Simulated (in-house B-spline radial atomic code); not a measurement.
# Lv⁺: binding energies from hole states, part 2 of 2

Aim: binding energies of the shells of Lv⁺, from runs with electrons taken out, set against the orbital energies of the parent.

Calculated with an in-house B-spline radial atomic code; Dirac-Coulomb Hartree-Fock. Aim: binding energies of the shells of Lv⁺, from runs with electrons taken out, set against the orbital energies of the parent. The steps go on from the part before.

### 6 The 5d5/2 hole

The run's settings:

```ini
Z = 116
electrons = 114.0
configuration = 1s2 2s2 2p6 3s2 3p6 3d10 4s2 4p6 4d10 4f14 5s2 5p6 5d-4 5d+5 5f14 6s2 6p6 6d10 7s2 7p3
hamiltonian = dirac
method = hf
spin_polarised = False
nucleus = fermi
rms_radius = 6.122588435307758
mass_number = 293
atomic_mass = 293.204583
speed_of_light = 137.035999084
```

From the record:

```text
{
  "status": "converged",
  "iterations": 10,
  "energy [hartree]": {"total": -52192.5206039, "kinetic": 77743.2950641, "nuclear": -147411.873539, "coulomb": 18196.2893441, "exact_exchange": -720.231473245},
  "breit [hartree]": {"gaunt": 102.2957, "retardation": -10.19428, "frequency_dependence": -2.971756},
  "qed [hartree]": {"uehling": -40.73091, "wichmann_kroll": 2.615605},
  "recoil [hartree]": 0.04422756,
  "orbitals [hartree, bohr; first row names the columns]": [
    ["name", "occ", "eps", "<r>"],
    ["1s1/2", 2.0, -7796.7692, 0.0091518],
    ["2s1/2", 2.0, -1623.2836, 0.037476],
    ["2p1/2", 2.0, -1584.8642, 0.028698],
    ["2p3/2", 4.0, -1095.1818, 0.042824],
    ["3s1/2", 2.0, -444.17674, 0.1],
    ["3p1/2", 2.0, -424.78855, 0.092041],
    ["3p3/2", 4.0, -304.86287, 0.11714],
    ["3d3/2", 4.0, -274.06774, 0.099754],
    ["3d5/2", 6.0, -254.66366, 0.10643],
    ["4s1/2", 2.0, -132.58287, 0.21483],
    ["4p1/2", 2.0, -122.84975, 0.20992],
    ["4p3/2", 4.0, -87.966779, 0.25446],
    ["4d3/2", 4.0, -72.716098, 0.24559],
    ["4d5/2", 6.0, -67.269236, 0.25749],
    ["4f5/2", 6.0, -47.350983, 0.2362],
    ["4f7/2", 8.0, -45.746815, 0.24156],
    ["5s1/2", 2.0, -37.644195, 0.42409],
    ["5p1/2", 2.0, -33.137213, 0.42944],
    ["5p3/2", 4.0, -22.8399, 0.51318],
    ["5d3/2", 4.0, -16.203452, 0.53795],
    ["5d5/2", 5.0, -14.745186, 0.56477],
    ["5f5/2", 6.0, -6.5575346, 0.62754],
    ["5f7/2", 8.0, -6.1658532, 0.64239],
    ["6s1/2", 2.0, -8.8442525, 0.84464],
    ["6p1/2", 2.0, -7.036675, 0.88925],
    ["6p3/2", 4.0, -4.5323847, 1.0954],
    ["6d3/2", 4.0, -2.2040709, 1.3048],
    ["6d5/2", 6.0, -1.9664632, 1.3822],
    ["7s1/2", 2.0, -1.7134224, 1.8813],
    ["7p1/2", 1.0, -1.2218333, 2.1246],
    ["7p3/2", 2.0, -0.84239237, 2.7361]
  ],
  "sum_r [bohr^k]": {"-1": 1272.092, "1": 60.31771, "2": 73.20317},
  "energy_minus_base [hartree]": 13.530082
}
```

Wall time 3.2 s (1 thread, shared host).

### 7 The 5f5/2 hole

The run's settings:

```ini
Z = 116
electrons = 114.0
configuration = 1s2 2s2 2p6 3s2 3p6 3d10 4s2 4p6 4d10 4f14 5s2 5p6 5d10 5f-5 5f+8 6s2 6p6 6d10 7s2 7p3
hamiltonian = dirac
method = hf
spin_polarised = False
nucleus = fermi
rms_radius = 6.122588435307758
mass_number = 293
atomic_mass = 293.204583
speed_of_light = 137.035999084
```

From the record:

```text
{
  "status": "converged",
  "iterations": 10,
  "energy [hartree]": {"total": -52200.6469805, "kinetic": 77751.0044707, "nuclear": -147435.202829, "coulomb": 18204.7387339, "exact_exchange": -721.18735561},
  "breit [hartree]": {"gaunt": 102.318, "retardation": -10.1996, "frequency_dependence": -2.972685},
  "qed [hartree]": {"uehling": -40.73008, "wichmann_kroll": 2.615553},
  "recoil [hartree]": 0.04421546,
  "orbitals [hartree, bohr; first row names the columns]": [
    ["name", "occ", "eps", "<r>"],
    ["1s1/2", 2.0, -7796.562, 0.0091518],
    ["2s1/2", 2.0, -1623.0981, 0.037476],
    ["2p1/2", 2.0, -1584.6635, 0.028699],
    ["2p3/2", 4.0, -1095.0118, 0.042825],
    ["3s1/2", 2.0, -444.06717, 0.10001],
    ["3p1/2", 2.0, -424.66249, 0.092045],
    ["3p3/2", 4.0, -304.76502, 0.11715],
    ["3d3/2", 4.0, -273.932, 0.099759],
    ["3d5/2", 6.0, -254.57064, 0.10643],
    ["4s1/2", 2.0, -132.49954, 0.21483],
    ["4p1/2", 2.0, -122.75412, 0.20993],
    ["4p3/2", 4.0, -87.886525, 0.25447],
    ["4d3/2", 4.0, -72.618877, 0.24559],
    ["4d5/2", 6.0, -67.204524, 0.25724],
    ["4f5/2", 6.0, -47.240919, 0.23651],
    ["4f7/2", 8.0, -45.672821, 0.24159],
    ["5s1/2", 2.0, -37.604767, 0.42435],
    ["5p1/2", 2.0, -33.043545, 0.42951],
    ["5p3/2", 4.0, -22.876089, 0.5135],
    ["5d3/2", 4.0, -16.071748, 0.53834],
    ["5d5/2", 6.0, -14.716527, 0.56238],
    ["5f5/2", 5.0, -6.5003288, 0.62863],
    ["5f7/2", 8.0, -6.1943987, 0.64248],
    ["6s1/2", 2.0, -8.8315446, 0.84521],
    ["6p1/2", 2.0, -7.0058494, 0.89081],
    ["6p3/2", 4.0, -4.5294889, 1.096],
    ["6d3/2", 4.0, -2.192301, 1.3085],
    ["6d5/2", 6.0, -1.9683892, 1.3847],
    ["7s1/2", 2.0, -1.7125168, 1.8823],
    ["7p1/2", 1.0, -1.2200246, 2.1271],
    ["7p3/2", 2.0, -0.84215363, 2.737]
  ],
  "sum_r [bohr^k]": {"-1": 1272.294, "1": 60.29369, "2": 73.20701},
  "energy_minus_base [hartree]": 5.40370534
}
```

Wall time 3.2 s (1 thread, shared host).

### 8 The 5f7/2 hole

The run's settings:

```ini
Z = 116
electrons = 114.0
configuration = 1s2 2s2 2p6 3s2 3p6 3d10 4s2 4p6 4d10 4f14 5s2 5p6 5d10 5f-6 5f+7 6s2 6p6 6d10 7s2 7p3
hamiltonian = dirac
method = hf
spin_polarised = False
nucleus = fermi
rms_radius = 6.122588435307758
mass_number = 293
atomic_mass = 293.204583
speed_of_light = 137.035999084
```

From the record:

```text
{
  "status": "converged",
  "iterations": 10,
  "energy [hartree]": {"total": -52200.9614154, "kinetic": 77751.8466771, "nuclear": -147437.768689, "coulomb": 18206.1859311, "exact_exchange": -721.225334143},
  "breit [hartree]": {"gaunt": 102.3245, "retardation": -10.19955, "frequency_dependence": -2.972457},
  "qed [hartree]": {"uehling": -40.72999, "wichmann_kroll": 2.615547},
  "recoil [hartree]": 0.04421451,
  "orbitals [hartree, bohr; first row names the columns]": [
    ["name", "occ", "eps", "<r>"],
    ["1s1/2", 2.0, -7796.5392, 0.0091518],
    ["2s1/2", 2.0, -1623.0742, 0.037476],
    ["2p1/2", 2.0, -1584.6402, 0.028699],
    ["2p3/2", 4.0, -1094.9872, 0.042825],
    ["3s1/2", 2.0, -444.0454, 0.10001],
    ["3p1/2", 2.0, -424.65087, 0.092047],
    ["3p3/2", 4.0, -304.7373, 0.11715],
    ["3d3/2", 4.0, -273.93286, 0.099764],
    ["3d5/2", 6.0, -254.53308, 0.10643],
    ["4s1/2", 2.0, -132.48239, 0.21483],
    ["4p1/2", 2.0, -122.74282, 0.20992],
    ["4p3/2", 4.0, -87.86832, 0.25447],
    ["4d3/2", 4.0, -72.609315, 0.24562],
    ["4d5/2", 6.0, -67.183443, 0.25722],
    ["4f5/2", 6.0, -47.251073, 0.23623],
    ["4f7/2", 8.0, -45.636966, 0.24187],
    ["5s1/2", 2.0, -37.592732, 0.42438],
    ["5p1/2", 2.0, -33.069178, 0.42971],
    ["5p3/2", 4.0, -22.844133, 0.51352],
    ["5d3/2", 4.0, -16.153443, 0.53853],
    ["5d5/2", 6.0, -14.648803, 0.56247],
    ["5f5/2", 6.0, -6.5170838, 0.62889],
    ["5f7/2", 7.0, -6.1709027, 0.64268],
    ["6s1/2", 2.0, -8.8282735, 0.84537],
    ["6p1/2", 2.0, -7.0207542, 0.89033],
    ["6p3/2", 4.0, -4.5239714, 1.0967],
    ["6d3/2", 4.0, -2.1996996, 1.3068],
    ["6d5/2", 6.0, -1.9635665, 1.3864],
    ["7s1/2", 2.0, -1.712507, 1.8824],
    ["7p1/2", 1.0, -1.2209928, 2.1262],
    ["7p3/2", 2.0, -0.84184691, 2.7379]
  ],
  "sum_r [bohr^k]": {"-1": 1272.316, "1": 60.29147, "2": 73.21804},
  "energy_minus_base [hartree]": 5.08927045
}
```

It took 3.7 s on 1 thread, shared host.

### 9 The 6s hole

The run's settings:

```ini
Z = 116
electrons = 114.0
configuration = 1s2 2s2 2p6 3s2 3p6 3d10 4s2 4p6 4d10 4f14 5s2 5p6 5d10 5f14 6s1 6p6 6d10 7s2 7p3
hamiltonian = dirac
method = hf
spin_polarised = False
nucleus = fermi
rms_radius = 6.122588435307758
mass_number = 293
atomic_mass = 293.204583
speed_of_light = 137.035999084
```

From the record:

```text
{
  "status": "converged",
  "iterations": 10,
  "energy [hartree]": {"total": -52198.1155442, "kinetic": 77735.1674027, "nuclear": -147432.532743, "coulomb": 18220.5246161, "exact_exchange": -721.274819812},
  "breit [hartree]": {"gaunt": 102.2863, "retardation": -10.19505, "frequency_dependence": -2.972779},
  "qed [hartree]": {"uehling": -40.71193, "wichmann_kroll": 2.61451},
  "recoil [hartree]": 0.04421385,
  "orbitals [hartree, bohr; first row names the columns]": [
    ["name", "occ", "eps", "<r>"],
    ["1s1/2", 2.0, -7796.4658, 0.0091518],
    ["2s1/2", 2.0, -1622.9265, 0.037476],
    ["2p1/2", 2.0, -1584.5166, 0.028698],
    ["2p3/2", 4.0, -1094.8376, 0.042824],
    ["3s1/2", 2.0, -443.84296, 0.10001],
    ["3p1/2", 2.0, -424.45713, 0.092045],
    ["3p3/2", 4.0, -304.54533, 0.11715],
    ["3d3/2", 4.0, -273.7346, 0.099761],
    ["3d5/2", 6.0, -254.34886, 0.10643],
    ["4s1/2", 2.0, -132.28453, 0.21487],
    ["4p1/2", 2.0, -122.55362, 0.20994],
    ["4p3/2", 4.0, -87.687899, 0.2545],
    ["4d3/2", 4.0, -72.428235, 0.24565],
    ["4d5/2", 6.0, -67.008581, 0.25728],
    ["4f5/2", 6.0, -47.063557, 0.2363],
    ["4f7/2", 8.0, -45.469794, 0.24167],
    ["5s1/2", 2.0, -37.420254, 0.42522],
    ["5p1/2", 2.0, -32.908706, 0.43003],
    ["5p3/2", 4.0, -22.73036, 0.51379],
    ["5d3/2", 4.0, -16.023428, 0.53932],
    ["5d5/2", 6.0, -14.58745, 0.56338],
    ["5f5/2", 6.0, -6.4131087, 0.63167],
    ["5f7/2", 8.0, -6.0868773, 0.64573],
    ["6s1/2", 1.0, -8.8146331, 0.85288],
    ["6p1/2", 2.0, -6.8892743, 0.8949],
    ["6p3/2", 4.0, -4.4529233, 1.1045],
    ["6d3/2", 4.0, -2.1828658, 1.3144],
    ["6d5/2", 6.0, -1.9567481, 1.3923],
    ["7s1/2", 2.0, -1.7035585, 1.8858],
    ["7p1/2", 1.0, -1.2192401, 2.1305],
    ["7p3/2", 2.0, -0.83898824, 2.7463]
  ],
  "sum_r [bohr^k]": {"-1": 1272.27, "1": 60.28325, "2": 73.45504},
  "energy_minus_base [hartree]": 7.93514171
}
```

It took 3.6 s on 1 thread, shared host.

### 10 Binding energies

This closing draws on all 2 parts.

| hole | ΔSCF (eV) | −ε of the parent (eV) | −ε less ΔSCF (eV) |
| --- | --- | --- | --- |
| 5s | 986.07 | 998.53 | 12.46 |
| 5p1/2 | 862.82 | 875.22 | 12.39 |
| 5p3/2 | 588.67 | 598.71 | 10.04 |
| 5d3/2 | 406.57 | 416.11 | 9.54 |
| 5d5/2 | 368.17 | 377.19 | 9.02 |
| 5f5/2 | 147.04 | 155.05 | 8.01 |
| 5f7/2 | 138.49 | 146.26 | 7.77 |
| 6s | 215.93 | 220.79 | 4.87 |

**Reading.** Every ΔSCF value lies below −ε, since the other electrons relax into the hole: by 12.5 eV for 5s and 7.77 eV for 5f7/2. Two partly filled shells share a symmetry and can mix in the average, which may lower the energy, in these hole states: 5p1/2; 5p3/2. Values are for the free ion, measured from the vacuum level.
